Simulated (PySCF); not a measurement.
# C₂H₂BrN: NMR shieldings, spin-spin couplings, relativistic core levels

What do calculations give for the NMR shieldings, spin-spin couplings, relativistic core levels of C₂H₂BrN (`N#CCBr`)?

Programs: PySCF 2.14.0, with routines of our own; each step states its level. All values are computed. Atoms count from 0.

### Step 1. The system as given

6 atoms, charge 0, multiplicity 1; geometry from: GFN2-xTB.

### Step 2. Relaxing the molecule at PBE0-D3(BJ)/def2-SVP

Job settings and geometry (Å):

```
{"job": {"xc": "PBE0", "basis": "def2-SVP", "d3": "d3bj", "grid": 1, "maxiter": 30, "shake": 0.01, "kind": "geom"}, "charge": 0, "multiplicity": 1}
N      2.148610     0.309220    -0.040680
C      1.011420     0.068510    -0.024860
C     -0.404210    -0.240420    -0.004150
Br    -1.410180     1.422590     0.015730
H     -0.643780    -0.798110     0.898550
H     -0.677710    -0.791810    -0.889250
```

Launch:

```bash
> OMP_NUM_THREADS=1 python heavy_run.py task.json out
```

This one command runs all jobs of the session in turn.

What it wrote:

```text
step   0  E = -2705.43241280  max force = 0.016726
step   1  E = -2705.43118270  max force = 0.029015
step   2  E = -2705.43257141  max force = 0.006323
step   3  E = -2705.43309926  max force = 0.009258
step   4  E = -2705.43323085  max force = 0.002993
step   5  E = -2705.43324480  max force = 0.000739
step   6  E = -2705.43324594  max force = 0.000243
optimisation converged
```

Wall time 13 s (1 thread of Arm Neoverse V2, shared host); peak memory 0.36 GiB.

The steps of the relaxation: (the energy doesn't fall at every step)

| step | energy from step 0 (eV) | largest force component (eV/Å) |
| --- | --- | --- |
| 0 | 0.0000 | 0.8601 |
| 1 | 0.0335 | 1.4920 |
| 2 | -0.0043 | 0.3251 |
| 3 | -0.0187 | 0.4761 |
| 4 | -0.0223 | 0.1539 |
| 5 | -0.0226 | 0.0380 |
| 6 | -0.0227 | 0.0125 |

Distances of close pairs at the start and the end, largest changes first:

| bond | before (Å) | after (Å) | change (Å) |
| --- | --- | --- | --- |
| C2–H5 | 1.078 | 1.098 | +0.020 |
| C2–H4 | 1.088 | 1.098 | +0.010 |
| N0–C1 | 1.162 | 1.157 | -0.006 |
| C2–Br3 | 1.944 | 1.940 | -0.004 |
| C1–C2 | 1.449 | 1.450 | +0.000 |

The final coordinates are the input of the step that follows.

| at the end point | value |
| --- | --- |
| point group (found at 0.08 Å tolerance) | Cs |
| rotational constants (GHz, main isotopes) | 22.409, 2.176, 2.009 |
| dipole moment (D) | 3.16 |

### Step 3. NMR shieldings: PBE/pcJ-1 Br:dyall-v2z, spin–orbit

Job settings and geometry (Å):

```
{"job": {"kind": "hnmr", "xc": "PBE", "basis": {"default": "pcJ-1", "Br": "dyall-v2z"}, "rel": "so"}, "charge": 0, "multiplicity": 1}
N      2.141324    -0.438690     0.048492
C      0.997537    -0.267093     0.019247
C     -0.437910    -0.069033    -0.017200
Br    -0.912523     1.811949    -0.031720
H     -0.907063    -0.519260     0.867491
H     -0.862263    -0.521926    -0.922926
```

Level: PBE/pcJ-1 Br:dyall-v2z GIAO NMR shielding, X2C with spin-orbit coupling, screened-nuclear two-electron part, Gaussian nuclei, gas phase.

What it wrote:

```text
spin-free SCF
coarse grid: 27760 points
cycle   1  E = -2737.9682989190  dE =  2.528e-01  |g| = 4.821e-01  |ddm| = 2.297e+00
cycle   2  E = -2737.6496513428  dE =  3.186e-01  |g| = 1.222e+00  |ddm| = 1.407e+00
cycle   3  E = -2737.9981568484  dE = -3.485e-01  |g| = 2.268e-01  |ddm| = 1.096e+00
cycle   4  E = -2738.0085096050  dE = -1.035e-02  |g| = 5.979e-02  |ddm| = 1.561e-01
cycle   5  E = -2738.0091814585  dE = -6.719e-04  |g| = 2.600e-02  |ddm| = 7.201e-02
cycle   6  E = -2738.0093550178  dE = -1.736e-04  |g| = 9.211e-03  |ddm| = 3.519e-02
cycle   7  E = -2738.0093700775  dE = -1.506e-05  |g| = 2.287e-03  |ddm| = 6.654e-03
cycle   8  E = -2738.0093714429  dE = -1.365e-06  |g| = 5.430e-04  |ddm| = 2.778e-03
final grid: 57232 points
cycle   9  E = -2738.0095833926  dE = -6.028e-08  |g| = 1.253e-03  |ddm| = 9.608e-04
cycle  10  E = -2738.0095829485  dE =  4.441e-07  |g| = 1.689e-03  |ddm| = 1.387e-03
cycle  11  E = -2738.0095831896  dE = -2.411e-07  |g| = 1.199e-03  |ddm| = 1.552e-03
cycle  12  E = -2738.0095834663  dE = -2.767e-07  |g| = 4.015e-04  |ddm| = 9.083e-04
cycle  13  E = -2738.0095834966  dE = -3.032e-08  |g| = 7.792e-05  |ddm| = 2.823e-04
cycle  14  E = -2738.0095834981  dE = -1.448e-09  |g| = 7.304e-06  |ddm| = 7.799e-05
converged SCF energy = -2738.0095834981
two-component SCF
cycle   1  E = -2737.9426734572  dE = -2.738e+03  |FDS-SDF| = 2.196e+01
cycle   2  E = -2738.0879135376  dE = -1.452e-01  |FDS-SDF| = 7.943e-03
cycle   3  E = -2738.0879132531  dE =  2.845e-07  |FDS-SDF| = 2.852e-03
cycle   4  E = -2738.0879128870  dE =  3.661e-07  |FDS-SDF| = 2.294e-03
cycle   5  E = -2738.0879136585  dE = -7.715e-07  |FDS-SDF| = 1.265e-03
cycle   6  E = -2738.0879139494  dE = -2.909e-07  |FDS-SDF| = 3.778e-04
cycle   7  E = -2738.0879139797  dE = -3.033e-08  |FDS-SDF| = 3.806e-05
cycle   8  E = -2738.0879139799  dE = -1.874e-10  |FDS-SDF| = 8.461e-06
converged, E = -2738.0879139799

Field gradients (au) and densities at the nuclei (bohr^-3)
atom        Vxx        Vyy        Vzz        centre      nuclear mean
  0 N      0.3988     0.4899    -0.8887        205.828        205.823
  1 C      0.1363     0.1478    -0.2841        126.483        126.481
  2 C     -0.0471    -0.2688     0.3160        126.051        126.048
  3 Br    -4.5025    -4.7563     9.2588      40852.544      40792.611
  4 H     -0.1323    -0.1441     0.2764          0.473          0.473
  5 H     -0.1323    -0.1441     0.2763          0.473          0.473
without picture change
  3 Br                           9.5691                     66307.491

Core orbital energies (eV)
atom   shell        mean    spread
  3 Br 1s       -13301.428   0.000
  3 Br 2s        -1730.668   0.000
  3 Br 3s         -237.336   0.000
  3 Br 4s          -20.654   0.000
  3 Br 2p1/2     -1558.123   0.000
  3 Br 2p3/2     -1511.110   0.096
  3 Br 3p1/2      -177.439   0.000
  3 Br 3p3/2      -170.628   0.297
  3 Br 3d3/2       -66.830   0.298
  3 Br 3d5/2       -65.765   0.405

Shielding tensors (ppm)
atom      isotropic    diamagn.    paramagn.     s11        s22        s33       span
  0 N       -49.27      338.70     -387.97    -213.49    -207.34     273.03     486.52
  1 C        64.13      257.13     -193.00     -55.11     -45.43     292.93     348.04
  2 C       175.79      245.71      -69.91     166.74     178.50     182.14      15.40
  3 Br     2437.99     2984.65     -546.65    1898.13    2160.63    3255.22    1357.08
  4 H        27.84       27.24        0.60      21.15      26.79      35.59      14.44
  5 H        27.84       27.23        0.61      21.15      26.79      35.59      14.44
```

It took 18 s on 1 thread of Arm Neoverse V2, shared host; peak memory 0.84 GiB.

In short:

| quantity | value |
| --- | --- |
| energy from spin-orbit coupling | -0.0783 Eh |

### Step 4. Spin-spin couplings: PBE/pcJ-1 Br:dyall-v2z, spin–orbit

Job settings and geometry (Å):

```
{"job": {"kind": "hj", "xc": "PBE", "basis": {"default": "pcJ-1", "Br": "dyall-v2z"}, "rel": "so", "atoms": [3]}, "charge": 0, "multiplicity": 1}
N      2.141324    -0.438690     0.048492
C      0.997537    -0.267093     0.019247
C     -0.437910    -0.069033    -0.017200
Br    -0.912523     1.811949    -0.031720
H     -0.907063    -0.519260     0.867491
H     -0.862263    -0.521926    -0.922926
```

Level: PBE/pcJ-1 Br:dyall-v2z indirect spin-spin coupling, X2C with spin-orbit coupling, screened-nuclear two-electron part, Gaussian nuclei, gas phase.

What it wrote:

```text
spin-free SCF
coarse grid: 27760 points
cycle   1  E = -2737.9682989190  dE =  2.528e-01  |g| = 4.821e-01  |ddm| = 2.297e+00
cycle   2  E = -2737.6496513428  dE =  3.186e-01  |g| = 1.222e+00  |ddm| = 1.407e+00
cycle   3  E = -2737.9981568484  dE = -3.485e-01  |g| = 2.268e-01  |ddm| = 1.096e+00
cycle   4  E = -2738.0085096050  dE = -1.035e-02  |g| = 5.979e-02  |ddm| = 1.561e-01
cycle   5  E = -2738.0091814585  dE = -6.719e-04  |g| = 2.600e-02  |ddm| = 7.201e-02
cycle   6  E = -2738.0093550178  dE = -1.736e-04  |g| = 9.211e-03  |ddm| = 3.519e-02
cycle   7  E = -2738.0093700775  dE = -1.506e-05  |g| = 2.287e-03  |ddm| = 6.654e-03
cycle   8  E = -2738.0093714429  dE = -1.365e-06  |g| = 5.430e-04  |ddm| = 2.778e-03
final grid: 57232 points
cycle   9  E = -2738.0095833926  dE = -6.028e-08  |g| = 1.253e-03  |ddm| = 9.608e-04
cycle  10  E = -2738.0095829485  dE =  4.441e-07  |g| = 1.689e-03  |ddm| = 1.387e-03
cycle  11  E = -2738.0095831896  dE = -2.411e-07  |g| = 1.199e-03  |ddm| = 1.552e-03
cycle  12  E = -2738.0095834663  dE = -2.767e-07  |g| = 4.015e-04  |ddm| = 9.083e-04
cycle  13  E = -2738.0095834966  dE = -3.032e-08  |g| = 7.792e-05  |ddm| = 2.823e-04
cycle  14  E = -2738.0095834981  dE = -1.448e-09  |g| = 7.304e-06  |ddm| = 7.799e-05
converged SCF energy = -2738.0095834981
two-component SCF
cycle   1  E = -2737.9426734572  dE = -2.738e+03  |FDS-SDF| = 2.196e+01
cycle   2  E = -2738.0879135376  dE = -1.452e-01  |FDS-SDF| = 7.943e-03
cycle   3  E = -2738.0879132531  dE =  2.845e-07  |FDS-SDF| = 2.852e-03
cycle   4  E = -2738.0879128870  dE =  3.661e-07  |FDS-SDF| = 2.294e-03
cycle   5  E = -2738.0879136585  dE = -7.715e-07  |FDS-SDF| = 1.265e-03
cycle   6  E = -2738.0879139494  dE = -2.909e-07  |FDS-SDF| = 3.778e-04
cycle   7  E = -2738.0879139797  dE = -3.033e-08  |FDS-SDF| = 3.806e-05
cycle   8  E = -2738.0879139799  dE = -1.874e-10  |FDS-SDF| = 8.461e-06
converged, E = -2738.0879139799

Indirect spin-spin couplings
  i        j     bonds      J/Hz   K/1e19 T2/J   anisotropy/Hz
  3  79Br   0  15N    3        0.17       -0.56         6.0
  3  79Br   1  13C    2        0.57        0.75        46.4
  3  79Br   2  13C    1      -87.72     -115.50        51.8
  3  79Br   4   1H    2       21.89        7.25        34.6
  3  79Br   5   1H    2       21.89        7.25        34.6
```

It took 14 s on 1 thread of Arm Neoverse V2, shared host; peak memory 0.71 GiB.

In short:

| quantity | value |
| --- | --- |
| energy from spin-orbit coupling | -0.0783 Eh |

### Step 5. Relativistic core levels: PBE/pcJ-1 Br:dyall-v2z, spin–orbit

Job settings and geometry (Å):

```
{"job": {"kind": "hxps", "xc": "PBE", "basis": {"default": "pcJ-1", "Br": "dyall-v2z"}, "rel": "so", "holes": [[3, "3d"]]}, "charge": 0, "multiplicity": 1}
N      2.141324    -0.438690     0.048492
C      0.997537    -0.267093     0.019247
C     -0.437910    -0.069033    -0.017200
Br    -0.912523     1.811949    -0.031720
H     -0.907063    -0.519260     0.867491
H     -0.862263    -0.521926    -0.922926
```

With the program's defaults for keys left out, this is: PBE/pcJ-1 Br:dyall-v2z core ionisation, delta-SCF with one localised hole, X2C with spin-orbit coupling, screened-nuclear two-electron part, Gaussian nuclei, gas phase.

What it wrote:

```text
spin-free SCF
coarse grid: 27760 points
cycle   1  E = -2737.9682989190  dE =  2.528e-01  |g| = 4.821e-01  |ddm| = 2.297e+00
cycle   2  E = -2737.6496513428  dE =  3.186e-01  |g| = 1.222e+00  |ddm| = 1.407e+00
cycle   3  E = -2737.9981568484  dE = -3.485e-01  |g| = 2.268e-01  |ddm| = 1.096e+00
cycle   4  E = -2738.0085096050  dE = -1.035e-02  |g| = 5.979e-02  |ddm| = 1.561e-01
cycle   5  E = -2738.0091814585  dE = -6.719e-04  |g| = 2.600e-02  |ddm| = 7.201e-02
cycle   6  E = -2738.0093550178  dE = -1.736e-04  |g| = 9.211e-03  |ddm| = 3.519e-02
cycle   7  E = -2738.0093700775  dE = -1.506e-05  |g| = 2.287e-03  |ddm| = 6.654e-03
cycle   8  E = -2738.0093714429  dE = -1.365e-06  |g| = 5.430e-04  |ddm| = 2.778e-03
final grid: 57232 points
cycle   9  E = -2738.0095833926  dE = -6.028e-08  |g| = 1.253e-03  |ddm| = 9.608e-04
cycle  10  E = -2738.0095829485  dE =  4.441e-07  |g| = 1.689e-03  |ddm| = 1.387e-03
cycle  11  E = -2738.0095831896  dE = -2.411e-07  |g| = 1.199e-03  |ddm| = 1.552e-03
cycle  12  E = -2738.0095834663  dE = -2.767e-07  |g| = 4.015e-04  |ddm| = 9.083e-04
cycle  13  E = -2738.0095834966  dE = -3.032e-08  |g| = 7.792e-05  |ddm| = 2.823e-04
cycle  14  E = -2738.0095834981  dE = -1.448e-09  |g| = 7.304e-06  |ddm| = 7.799e-05
converged SCF energy = -2738.0095834981
two-component SCF
cycle   1  E = -2737.9426734572  dE = -2.738e+03  |FDS-SDF| = 2.196e+01
cycle   2  E = -2738.0879135376  dE = -1.452e-01  |FDS-SDF| = 7.943e-03
cycle   3  E = -2738.0879132531  dE =  2.845e-07  |FDS-SDF| = 2.852e-03
cycle   4  E = -2738.0879128870  dE =  3.661e-07  |FDS-SDF| = 2.294e-03
cycle   5  E = -2738.0879136585  dE = -7.715e-07  |FDS-SDF| = 1.265e-03
cycle   6  E = -2738.0879139494  dE = -2.909e-07  |FDS-SDF| = 3.778e-04
cycle   7  E = -2738.0879139797  dE = -3.033e-08  |FDS-SDF| = 3.806e-05
cycle   8  E = -2738.0879139799  dE = -1.874e-10  |FDS-SDF| = 8.461e-06
converged, E = -2738.0879139799

Field gradients (au) and densities at the nuclei (bohr^-3)
atom        Vxx        Vyy        Vzz        centre      nuclear mean
  0 N      0.3988     0.4899    -0.8887        205.828        205.823
  1 C      0.1363     0.1478    -0.2841        126.483        126.481
  2 C     -0.0471    -0.2688     0.3160        126.051        126.048
  3 Br    -4.5025    -4.7563     9.2588      40852.544      40792.611
  4 H     -0.1323    -0.1441     0.2764          0.473          0.473
  5 H     -0.1323    -0.1441     0.2763          0.473          0.473
without picture change
  3 Br                           9.5691                     66307.491

Core orbital energies (eV)
atom   shell        mean    spread
  3 Br 1s       -13301.428   0.000
  3 Br 2s        -1730.668   0.000
  3 Br 3s         -237.336   0.000
  3 Br 4s          -20.654   0.000
  3 Br 2p1/2     -1558.123   0.000
  3 Br 2p3/2     -1511.110   0.096
  3 Br 3p1/2      -177.439   0.000
  3 Br 3p3/2      -170.628   0.297
  3 Br 3d3/2       -66.830   0.298
  3 Br 3d5/2       -65.765   0.405

hole in 3d5/2 of atom 3
cycle   1  E = -2734.9091357963  dE = -2.735e+03  |FDS-SDF| = 2.209e+00
cycle   2  E = -2734.3362999418  dE =  5.728e-01  |FDS-SDF| = 2.996e+00
cycle   3  E = -2734.9643401874  dE = -6.280e-01  |FDS-SDF| = 1.168e+00
cycle   4  E = -2735.2331793170  dE = -2.688e-01  |FDS-SDF| = 4.277e-01
cycle   5  E = -2735.2609916822  dE = -2.781e-02  |FDS-SDF| = 2.010e-01
cycle   6  E = -2735.2705048491  dE = -9.513e-03  |FDS-SDF| = 3.048e-02
cycle   7  E = -2735.2706901033  dE = -1.853e-04  |FDS-SDF| = 1.388e-02
cycle   8  E = -2735.2707406682  dE = -5.056e-05  |FDS-SDF| = 1.831e-03
cycle   9  E = -2735.2707414337  dE = -7.655e-07  |FDS-SDF| = 4.128e-04
cycle  10  E = -2735.2707414766  dE = -4.290e-08  |FDS-SDF| = 8.417e-05
converged, E = -2735.2707414766

Core binding energies (eV)
atom   line    delta-SCF   -orbital   splitting
  3 Br 3d5/2      76.573      65.77     1.065
```

Run time: 13 s. Hardware: 1 thread of Arm Neoverse V2, shared host; peak memory 0.71 GiB.

In short:

| quantity | value |
| --- | --- |
| energy from spin-orbit coupling | -0.0783 Eh |

### Step 6. NMR shieldings: PBE/pcJ-1 Br:dyall-v2z, non-relativistic

Job settings and geometry (Å):

```
{"job": {"kind": "hnmr", "xc": "PBE", "basis": {"default": "pcJ-1", "Br": "dyall-v2z"}, "rel": "nr"}, "charge": 0, "multiplicity": 1}
N      2.141324    -0.438690     0.048492
C      0.997537    -0.267093     0.019247
C     -0.437910    -0.069033    -0.017200
Br    -0.912523     1.811949    -0.031720
H     -0.907063    -0.519260     0.867491
H     -0.862263    -0.521926    -0.922926
```

Level: PBE/pcJ-1 Br:dyall-v2z GIAO NMR shielding, non-relativistic, Gaussian nuclei, gas phase.

What it wrote:

```text
non-relativistic SCF
coarse grid: 27760 points
cycle   1  E = -2705.6945571410  dE = -2.102e+01  |g| = 2.628e+00  |ddm| = 2.375e+00
cycle   2  E = -2705.3656380163  dE =  3.289e-01  |g| = 1.683e+00  |ddm| = 1.458e+00
cycle   3  E = -2704.9096534534  dE =  4.560e-01  |g| = 2.010e+00  |ddm| = 2.087e+00
cycle   4  E = -2705.7500478864  dE = -8.404e-01  |g| = 4.257e-01  |ddm| = 1.257e+00
cycle   5  E = -2705.7658460541  dE = -1.580e-02  |g| = 1.658e-01  |ddm| = 3.137e-01
cycle   6  E = -2705.7705560703  dE = -4.710e-03  |g| = 4.990e-02  |ddm| = 1.629e-01
cycle   7  E = -2705.7711876796  dE = -6.316e-04  |g| = 1.500e-02  |ddm| = 5.357e-02
cycle   8  E = -2705.7712370465  dE = -4.937e-05  |g| = 2.554e-03  |ddm| = 8.241e-03
cycle   9  E = -2705.7712386424  dE = -1.596e-06  |g| = 6.978e-04  |ddm| = 2.988e-03
final grid: 57232 points
cycle  10  E = -2705.7712490811  dE =  3.523e-07  |g| = 1.495e-03  |ddm| = 1.701e-03
cycle  11  E = -2705.7712451215  dE =  3.960e-06  |g| = 4.577e-03  |ddm| = 3.653e-03
cycle  12  E = -2705.7712494558  dE = -4.334e-06  |g| = 6.859e-04  |ddm| = 2.872e-03
cycle  13  E = -2705.7712495600  dE = -1.042e-07  |g| = 5.831e-05  |ddm| = 5.972e-04
cycle  14  E = -2705.7712495605  dE = -4.243e-10  |g| = 1.251e-05  |ddm| = 3.865e-05
converged SCF energy = -2705.7712495605
check of the scalar solution
cycle   1  E = -2705.7712495605  dE = -2.706e+03  |FDS-SDF| = 1.251e-05
cycle   2  E = -2705.7712495603  dE =  1.282e-10  |FDS-SDF| = 2.483e-05
converged, E = -2705.7712495603

Field gradients (au) and densities at the nuclei (bohr^-3)
atom        Vxx        Vyy        Vzz        centre      nuclear mean
  0 N      0.4001     0.4900    -0.8901        204.522        204.516
  1 C      0.1357     0.1474    -0.2831        125.901        125.898
  2 C     -0.0486    -0.2698     0.3184        125.469        125.466
  3 Br    -4.2349    -4.4756     8.7105      29281.417      29257.578
  4 H     -0.1322    -0.1442     0.2763          0.472          0.472
  5 H     -0.1321    -0.1442     0.2763          0.472          0.472

Core orbital energies (eV)
atom   shell        mean    spread
  3 Br 1s       -13087.039   0.000
  3 Br 2s        -1680.976   0.000
  3 Br 3s         -229.129   0.000
  3 Br 4s          -20.053   0.000
  3 Br 2p        -1515.188   0.144
  3 Br 3p         -171.150   0.454
  3 Br 3d          -67.832   0.447

Shielding tensors (ppm)
atom      isotropic    diamagn.    paramagn.     s11        s22        s33       span
  0 N       -51.68      340.12     -391.81    -216.04    -210.14     271.13     487.17
  1 C        62.18      257.99     -195.81     -58.96     -46.86     292.36     351.31
  2 C       158.52      246.32      -87.80     141.11     156.76     177.71      36.60
  3 Br     2122.68     3120.60     -997.91    1538.41    1796.52    3033.13    1494.72
  4 H        27.75       27.18        0.57      20.95      26.75      35.56      14.61
  5 H        27.75       27.18        0.58      20.95      26.75      35.56      14.61
```

Wall time 5.1 s (1 thread of Arm Neoverse V2, shared host); peak memory 0.73 GiB.

### Step 7. Spin-spin couplings: PBE/pcJ-1 Br:dyall-v2z, non-relativistic

Job settings and geometry (Å):

```
{"job": {"kind": "hj", "xc": "PBE", "basis": {"default": "pcJ-1", "Br": "dyall-v2z"}, "rel": "nr", "atoms": [3]}, "charge": 0, "multiplicity": 1}
N      2.141324    -0.438690     0.048492
C      0.997537    -0.267093     0.019247
C     -0.437910    -0.069033    -0.017200
Br    -0.912523     1.811949    -0.031720
H     -0.907063    -0.519260     0.867491
H     -0.862263    -0.521926    -0.922926
```

With the program's defaults for keys left out, this is: PBE/pcJ-1 Br:dyall-v2z indirect spin-spin coupling, non-relativistic, Gaussian nuclei, gas phase.

What it wrote:

```text
non-relativistic SCF
coarse grid: 27760 points
cycle   1  E = -2705.6945571410  dE = -2.102e+01  |g| = 2.628e+00  |ddm| = 2.375e+00
cycle   2  E = -2705.3656380163  dE =  3.289e-01  |g| = 1.683e+00  |ddm| = 1.458e+00
cycle   3  E = -2704.9096534534  dE =  4.560e-01  |g| = 2.010e+00  |ddm| = 2.087e+00
cycle   4  E = -2705.7500478864  dE = -8.404e-01  |g| = 4.257e-01  |ddm| = 1.257e+00
cycle   5  E = -2705.7658460541  dE = -1.580e-02  |g| = 1.658e-01  |ddm| = 3.137e-01
cycle   6  E = -2705.7705560703  dE = -4.710e-03  |g| = 4.990e-02  |ddm| = 1.629e-01
cycle   7  E = -2705.7711876796  dE = -6.316e-04  |g| = 1.500e-02  |ddm| = 5.357e-02
cycle   8  E = -2705.7712370465  dE = -4.937e-05  |g| = 2.554e-03  |ddm| = 8.241e-03
cycle   9  E = -2705.7712386424  dE = -1.596e-06  |g| = 6.978e-04  |ddm| = 2.988e-03
final grid: 57232 points
cycle  10  E = -2705.7712490811  dE =  3.523e-07  |g| = 1.495e-03  |ddm| = 1.701e-03
cycle  11  E = -2705.7712451215  dE =  3.960e-06  |g| = 4.577e-03  |ddm| = 3.653e-03
cycle  12  E = -2705.7712494558  dE = -4.334e-06  |g| = 6.859e-04  |ddm| = 2.872e-03
cycle  13  E = -2705.7712495600  dE = -1.042e-07  |g| = 5.831e-05  |ddm| = 5.972e-04
cycle  14  E = -2705.7712495605  dE = -4.243e-10  |g| = 1.251e-05  |ddm| = 3.865e-05
converged SCF energy = -2705.7712495605
two-component SCF
cycle   1  E = -2705.7712495605  dE = -2.706e+03  |FDS-SDF| = 1.251e-05
cycle   2  E = -2705.7712495604  dE =  9.686e-11  |FDS-SDF| = 2.483e-05
converged, E = -2705.7712495604

Indirect spin-spin couplings
  i        j     bonds      J/Hz   K/1e19 T2/J   anisotropy/Hz
  3  79Br   0  15N    3        0.07       -0.24        -6.0
  3  79Br   1  13C    2        1.92        2.53        42.5
  3  79Br   2  13C    1      -90.12     -118.66       103.3
  3  79Br   4   1H    2       22.45        7.43       -34.7
  3  79Br   5   1H    2       22.45        7.43       -34.7
```

It took 5.7 s on 1 thread of Arm Neoverse V2, shared host; peak memory 0.59 GiB.

(Part 1 of 2 ends here.)
